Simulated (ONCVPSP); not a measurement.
**Cu: generating and testing an ONCV potential**

Do these settings give a usable potential? It is generated, then checked for transferability, scattering, ghosts and hardness.

Program: ONCVPSP 4.0.1.1 (patched build). Reference atom: LDA (Perdew-Wang 92), scalar-relativistic, spherical and spin-unpolarised. All values are calculated.

## (1) Settings

The settings as typed:

```json
{
 "element": "copper (Cu, Z = 29)",
 "type": "optimised norm-conserving Vanderbilt (ONCV)",
 "frozen core": "[Ar]",
 "valence charge": "11",
 "reference configuration": "3d10 4s0.75 4p0.25",
 "partial waves": "4s: rc 2.40 bohr, ncon 3, nbas 7, qcut 3.2 1/bohr, 2 projectors, debl 1.9 Ha; 4p: rc 2.90 bohr, ncon 3, nbas 7, qcut 3.2 1/bohr, 2 projectors, debl 1.9 Ha; 3d: rc 1.25 bohr, ncon 3, nbas 7, qcut 14 1/bohr, 2 projectors, debl 3.9 Ha",
 "local potential": "polynomial inside 1.15 bohr (lpopt 4, dvloc0 3 Ha)",
 "core correction": "Teter function, fcfact 4.25, rcfact 1.55"
}
```

An earlier all-electron run gives the scale for the radii.

All-electron outer shells of the reference configuration (LDA (PZ), scalar-relativistic, ld1.x):

```csv
shell,level (eV),outermost node (bohr),outermost maximum (bohr)
3s,-114.73,0.29,0.61
3p,-72.62,0.26,0.62
3d,-5.90,–,0.60
4s,-5.29,0.89,2.24
4p,-1.14,0.97,3.43
```

## (2) Generating the potential

The input, Cu.dat:

```
# ATOM AND REFERENCE CONFIGURATION
# atsym  z   nc   nv     iexc    psfile
  Cu 29.00    5    3  -001012      upf
#
#   n    l    f
    1    0    2.00
    2    0    2.00
    2    1    6.00
    3    0    2.00
    3    1    6.00
    3    2   10.00
    4    0    0.75
    4    1    0.25
#
# PSEUDOPOTENTIAL AND OPTIMIZATION
# lmax
    2
#
#   l,   rc,      ep,       ncon, nbas, qcut
    0    2.40    0.00    3    7    3.20
    1    2.90    0.00    3    7    3.20
    2    1.25    0.00    3    7   14.00
#
# LOCAL POTENTIAL
# lloc, lpopt,  rc(5),   dvloc0
    4    4    1.15    3.00
#
# VANDERBILT-KLEINMAN-BYLANDER PROJECTORs
# l, nproj, debl
    0    2    1.90
    1    2    1.90
    2    2    3.90
#
# MODEL CORE CHARGE
# icmod, fcfact, rcfact
    3    4.25    1.55
#
# LOG DERIVATIVE ANALYSIS
# epsh1, epsh2, depsh
   -2.00    5.00    0.02
#
# OUTPUT GRID
# rlmax, drl
    6.00    0.01
#
# TEST CONFIGURATIONS
# ncnf
    4
# nvcnf
#   n    l    f
    3
    3    2   10.00
    4    0    1.00
    4    1    0.00
#
    3
    3    2   10.00
    4    0    0.00
    4    1    0.00
#
    3
    3    2    9.00
    4    0    0.00
    4    1    0.00
#
    3
    3    2    8.00
    4    0    0.00
    4    1    0.00
#
```

Command:

```
$ oncvpsp.x < Cu.dat > Cu.out
```

Output in Cu.out (without the consistency checks and plot data):

```text
ONCVPSP  (Optimized Norm-Conservinng Vanderbilt PSeudopotential)
scalar-relativistic version 4.0.1.1, modified

#   n    l    f        energy (Ha)
    1    0    2.00    -3.2464137E+02
    2    0    2.00    -3.8988751E+01
    2    1    6.00    -3.3698163E+01
    3    0    2.00    -4.2164253E+00
    3    1    6.00    -2.6687512E+00
    3    2   10.00    -2.1704459E-01
    4    0    0.75    -1.9406681E-01
    4    1    0.25    -4.1681010E-02

Reference configufation results
  iterations    32
  all-electron total energy (Ha)   -1.65222584D+03

Begin loop to  construct optimized pseudo wave functions
and semi-local pseudopoentials for all angular momenta

   Wellstate for l =  0  n =  6
     eigenvalue =   1.7059
     asymptotic potential =   2.2059
     half-point radius =  4.5105

Calculating optimized projector #   1

 for l=   0

    Fraction of norm inside rc  0.400210
    Optimizing pswf for qcut=   3.19 a_B^-1,  ecut=   5.09 Ha
    Residual kinetic energy error=  1.55D-04 Ha

    Energy error per electron        Cutoff
         Ha          eV             Ha
         0.01000     0.27211        2.18
         0.00100     0.02721        3.88
         0.00010     0.00272        6.12
         0.00001     0.00027       24.54

Calculating optimized projector #   2

 for l=   0

    Fraction of norm inside rc  0.145170
    Optimizing pswf for qcut=   3.19 a_B^-1,  ecut=   5.09 Ha
    Residual kinetic energy error=  3.82D-03 Ha

    Energy error per electron        Cutoff
         Ha          eV             Ha
         0.01000     0.27211        4.70
         0.00100     0.02721        6.09
         0.00010     0.00272       25.73
         0.00001     0.00027       34.16

   Wellstate for l =  1  n =  6
     eigenvalue =   1.8583
     asymptotic potential =   2.3583
     half-point radius =  4.6753

Calculating optimized projector #   1

 for l=   1

    Fraction of norm inside rc  0.203774
    Optimizing pswf for qcut=   3.20 a_B^-1,  ecut=   5.11 Ha
    Residual kinetic energy error=  3.55D-06 Ha

    Energy error per electron        Cutoff
         Ha          eV             Ha
         0.01000     0.27211        0.68
         0.00100     0.02721        1.30
         0.00010     0.00272        1.92
         0.00001     0.00027        4.34

Calculating optimized projector #   2

 for l=   1

    Fraction of norm inside rc  0.247095
    Optimizing pswf for qcut=   3.20 a_B^-1,  ecut=   5.11 Ha
    Residual kinetic energy error=  3.31D-03 Ha

    Energy error per electron        Cutoff
         Ha          eV             Ha
         0.01000     0.27211        4.41
         0.00100     0.02721        5.94
         0.00010     0.00272       22.20
         0.00001     0.00027       33.67

   Wellstate for l =  2  n =  5
     eigenvalue =   3.6830
     asymptotic potential =   4.1830
     half-point radius =  2.5680

Calculating optimized projector #   1

 for l=   2

    Fraction of norm inside rc  0.728421
    Optimizing pswf for qcut=  13.99 a_B^-1,  ecut=  97.88 Ha
    Residual kinetic energy error=  5.34D-06 Ha

    Energy error per electron        Cutoff
         Ha          eV             Ha
         0.01000     0.27211       59.00
         0.00100     0.02721       70.36
         0.00010     0.00272       79.91
         0.00001     0.00027       89.35

Calculating optimized projector #   2

 for l=   2

    Fraction of norm inside rc  0.101800
    Optimizing pswf for qcut=  13.99 a_B^-1,  ecut=  97.88 Ha
    Residual kinetic energy error=  6.27D-07 Ha

    Energy error per electron        Cutoff
         Ha          eV             Ha
         0.01000     0.27211       59.40
         0.00100     0.02721       72.23
         0.00010     0.00272       81.98
         0.00001     0.00027       89.57

Construct Vanderbilt / Kleinmman-Bylander projectors

B matrix Hermiticity error, ll=   0
   1   2   -7.1923E-05

  Orthonormal projector coefficients  4.5190E+00  6.7030E-01

B matrix Hermiticity error, ll=   1
   1   2   -3.3700E-05

  Orthonormal projector coefficients  2.5465E+00  2.7697E-01

B matrix Hermiticity error, ll=   2
   1   2   -4.2367E-04

  Orthonormal projector coefficients -1.9397E+01 -5.3360E+00

Model core correction analysis
  based on d2Exc/dn_idn_j

d2excae - all-electron derivatives

   -2.418080D-02   -7.632474D-03   -2.915027D-03
   -7.629376D-03   -3.388705D-02   -2.535367D-02
   -2.911335D-03   -2.525563D-02   -4.297994D-02

d2excps - pseudofunction derivatives with no core correction

   -4.029205D-02   -8.674812D-03   -3.086120D-03
   -8.671735D-03   -3.407584D-02   -2.542727D-02
   -3.082444D-03   -2.532931D-02   -4.298929D-02

rms 2nd derivative error    5.393930E-03

rmatch, rhocmatch    0.8233   13.8618

Teter function model core charge with specified parameters

d2excps - pseudofunction derivatives with core correction

   -2.600741D-02   -7.739671D-03   -2.915984D-03
   -7.736525D-03   -3.379695D-02   -2.536440D-02
   -2.912291D-03   -2.526643D-02   -4.297423D-02

rms 2nd derivative error    6.117227E-04

Pseudoatom total energy  -49.664832

Diagnostic tests using Vanderbilt-Kleinman-Bylander pseudopotentials
  1 or more projectors used as specified by nproj input data

   l    rcore       rmatch      e in        delta e   norm test  slope test

   0   2.4020046   2.4749346  -0.1940668   0.0000184   1.0000423   1.0005307
   0   2.4020046   2.4749346   1.7059332   0.0000440   1.0001208   1.0001208

   1   2.9087689   2.9970854  -0.0416810   0.0000030   1.0000365   0.9997696
   1   2.9087689   2.9970854   1.8583190   0.0001078   1.0000542   1.0000542

   2   1.2513936   1.2893886  -0.2170446  -0.0000043   1.0001209   1.0001268
   2   1.2513936   1.2893886   3.6829554   0.0000604   1.0002152   1.0002152

 Testing for bound ghosts
   n   l    E NL Schr. Eq   E Basis Diag.   E Cutoff

   1   0       -0.194048       -0.190664     32.39

   2   1       -0.041678       -0.030167     26.05

   3   2       -0.217049       -0.209414    164.84

 Testing for highly-localized positive-energy ghosts
       l    <radius>/rc     E Basis Diag.   E Cutoff

       0        0.482422        3.303494     32.39  WARNING - GHOST(+)

Test configuration 0

   n   l     f        eae           eps        diff
   1   0  2.0000 -324.64137415
   2   0  2.0000  -38.98875082
   2   1  6.0000  -33.69816332
   3   0  2.0000   -4.21642526
   3   1  6.0000   -2.66875118
   3   2 10.0000   -0.21704459   -0.21704892   -4.33D-06
   4   0  0.7500   -0.19406681   -0.19404840    1.84D-05
   4   1  0.2500   -0.04168101   -0.04167802    2.99D-06

    Total energies and differences
      AE_ref= -1.65222584D+03  AE_tst= -1.65222584D+03  dif=  0.00D+00
      PS_ref= -4.96648321D+01  PS_tst= -4.96648321D+01  dif= -1.75D-10
      PSP excitation error=  1.75D-10

Test configuration 1

   n   l     f        eae           eps        diff
   1   0  2.0000 -324.61996195
   2   0  2.0000  -38.96871653
   2   1  6.0000  -33.67802090
   3   0  2.0000   -4.19494765
   3   1  6.0000   -2.64713068
   3   2 10.0000   -0.19566612   -0.19568586   -1.97D-05
   4   0  1.0000   -0.17853985   -0.17847510    6.47D-05

    Total energies and differences
      AE_ref= -1.65222584D+03  AE_tst= -1.65226354D+03  dif= -3.77D-02
      PS_ref= -4.96648321D+01  PS_tst= -4.97025197D+01  dif= -3.77D-02
      PSP excitation error= -1.34D-05

Test configuration 2

   n   l     f        eae           eps        diff
   1   0  2.0000 -324.93950587
   2   0  2.0000  -39.27851046
   2   1  6.0000  -33.98869132
   3   0  2.0000   -4.51415194
   3   1  6.0000   -2.96742625
   3   2 10.0000   -0.51474213   -0.51440679    3.35D-04

    Total energies and differences
      AE_ref= -1.65222584D+03  AE_tst= -1.65195377D+03  dif=  2.72D-01
      PS_ref= -4.96648321D+01  PS_tst= -4.93925552D+01  dif=  2.72D-01
      PSP excitation error= -2.15D-04

Test configuration 3

psatom: WARNING lschvkbb convergence error n,l,iter=   2   1   3
ea(ii),et,emin,emax -4.167802E-02 -4.584582E-02 -4.584582E-02 -4.584582E-02
run_config: WARNING for fully non-local PS atom, stg. 1
 WARNING no output for configuration 4

Test configuration 4

psatom: WARNING lschvkbb convergence error n,l,iter=   2   1   3
ea(ii),et,emin,emax -4.167802E-02 -4.584582E-02 -4.584582E-02 -4.584582E-02
run_config: WARNING for fully non-local PS atom, stg. 1
 WARNING no output for configuration 5
```

Run time: 2.7 s. Hardware: 1 thread of AMD EPYC 9R45, shared host.

All-electron and pseudo partial waves u(r) = r·R(r), from the program's wave files:

```
r (bohr)    4s AE   4s PS
   0.145   0.1544  0.0259
   0.290  -0.0166  0.0539
   0.435  -0.2232  0.0862
   0.580  -0.2531  0.1243
   0.725  -0.1609  0.1694
   0.870  -0.0199  0.2212
   1.015   0.1267  0.2782
   1.160   0.2589  0.3379
   1.305   0.3693  0.3976
   1.450   0.4569  0.4545
   1.595   0.5233  0.5064
   1.740   0.5711  0.5516
   1.885   0.6031  0.5881
   2.030   0.6221  0.6140
   2.175   0.6303  0.6278
   2.320   0.6299  0.6297
   2.465   0.6226  0.6226
   2.610   0.6100  0.6099
   2.755   0.5932  0.5932
   2.900   0.5734  0.5734
   3.045   0.5514  0.5514
   3.190   0.5278  0.5278
   3.335   0.5033  0.5033
   3.480   0.4783  0.4783
   3.625   0.4532  0.4532
   3.770   0.4283  0.4283
```

Densities times 4π (e/bohr³); a dash where the program caps the true core:

```
r (bohr)  pseudo valence  true core  model core
   0.145           1.687          –       56.55
   0.435           33.36      57.23       40.63
   0.725           21.12       22.1        20.5
   1.015           6.237      5.056       6.871
   1.305           2.383      1.006       1.351
   1.595           1.044     0.1978        0.11
   1.885          0.5124    0.03962   0.0001756
   2.175           0.276   0.008149    0.001154
   2.465           0.158   0.001718   4.828e-05
   2.755         0.09468  0.0003702   5.421e-05
   3.045          0.0588  8.132e-05   1.085e-05
   3.335         0.03754  1.817e-05   4.001e-06
   3.625         0.02451  4.102e-06   2.702e-06
```

## (3) Transferability, from the output's test configurations

2 tests gave no usable energy difference (3d9 4s0 4p0; 3d8 4s0 4p0).

Excitation and ionisation energies from 3d10 4s0.75 4p0.25, with the error of the potential.

```tsv
valence configuration	charge	ΔE all-electron (eV)	error AE − PS (meV)
3d10 4s1 4p0	0	-1.026	-0.4
3d10 4s0 4p0	+1	7.403	-5.9
```

## (4) Logarithmic derivatives

Taken from the files of the generation run. The phase is arctan(r·R′/R) of the radial function R, unwrapped, with energies in Ha. A pole is an energy at which the radial function vanishes at the test radius. The pseudo phase is shifted by a multiple of π to meet the all-electron one at the reference energy. Levels narrower than the energy grid can be missing from the poles. The last column is the largest difference on the grid between −0.5 and +0.5 Ha.

| channel | radius (bohr) | reference (Ha) | poles AE | poles PS | window around the reference with phases within 0.05 rad (Ha) | largest difference near zero (rad) |
| --- | --- | --- | --- | --- | --- | --- |
| s | 2.43 | -0.19 | 0.81 | 0.81, 3.29 | below 2.4 | 0.000 |
| p | 2.94 | -0.04 | 0.71, 3.61 | 0.70, 3.33 | below 3.5 | 0.001 |
| d | 1.27 | -0.22 | 0.72 | 0.72 | the whole range | 0.000 |

Phases (rad) along the scan:

| E (Ha) | p AE | p PS | d AE | d PS |
| --- | --- | --- | --- | --- |
| -1.98 | 1.355 | 1.355 | 0.861 | 0.862 |
| -1.62 | 1.324 | 1.324 | 0.687 | 0.688 |
| -1.26 | 1.276 | 1.275 | 0.380 | 0.381 |
| -0.90 | 1.189 | 1.188 | -0.147 | -0.146 |
| -0.54 | 0.979 | 0.978 | -0.746 | -0.746 |
| -0.18 | 0.066 | 0.065 | -1.144 | -1.144 |
| 0.18 | -1.195 | -1.196 | -1.372 | -1.372 |
| 0.54 | -1.497 | -1.498 | -1.515 | -1.515 |
| 0.90 | -1.643 | -1.645 | -1.619 | -1.619 |
| 1.26 | -1.803 | -1.805 | -1.703 | -1.703 |
| 1.62 | -2.255 | -2.258 | -1.781 | -1.780 |
| 1.98 | -3.982 | -3.983 | -1.859 | -1.859 |
| 2.34 | -4.451 | -4.456 | -1.947 | -1.947 |
| 2.70 | -4.581 | -4.590 | -2.054 | -2.054 |
| 3.06 | -4.647 | -4.664 | -2.194 | -2.194 |
| 3.42 | -4.692 | -4.731 | -2.389 | -2.389 |
| 3.78 | -4.730 | -4.857 | -2.669 | -2.669 |
| 4.14 | -4.770 | -7.247 | -3.042 | -3.042 |
| 4.50 | -4.822 | -7.745 | -3.442 | -3.441 |
| 4.86 | -4.913 | -7.816 | -3.771 | -3.768 |

## (5) Convergence and ghost test

From the same output: the cutoffs (Ha) at which the residual kinetic energy of the hardest occupied pseudo-wave falls to 1 and 0.1 mHa per electron are 70 Ha and 80 Ha.

The program's own ghost test: no bound ghost flagged; GHOST(+) flagged for s at 89.9 eV.

Cutoff (Ha) at which the first wave of each channel reaches a given error (Ha per electron):

```
  error     s    p     d
1.0e-02   2.2  0.7  59.0
3.2e-03   3.2  1.0  65.0
1.0e-03   3.9  1.3  70.4
3.2e-04   4.7  1.6  75.4
1.0e-04   6.1  1.9  79.9
3.2e-05  18.8  3.4  84.1
1.0e-05  24.5  4.3  89.3
```

## (6) Results

| quantity | value |
| --- | --- |
| cutoffs for 1 and 0.1 mHa per electron, occupied waves | 70 Ha and 80 Ha |
| bound ghosts | none found |
| GHOST(+) flags | s at 90 eV |
| largest test error (AE − PS) | -5.9 meV, for 3d10 4s0 4p0 (2 tests unsolved) |
| largest phase difference near zero energy, channels read | 0.001 rad |
| rms error of d²Exc/dn², without and with the model core | 5.39 and 0.61 mHa |

In words: By total energies transferability is good where solved: the largest error is 5.9 meV on 7.4 eV, for 3d10 4s0 4p0. Of the tests 2 gave no usable energy difference, which is a warning in itself. The potential is very hard: the looser tolerance needs 70 Ha. At the looser tolerance the 3d wave is the slowest; 4s needs 4 Ha. The program's ghost test flags no bound state. Near zero energy the phases of the channels with partial waves agree within 0.001 rad. The program also flags highly localised states, GHOST(+) (s). All of this concerns the isolated atom, not yet a solid.
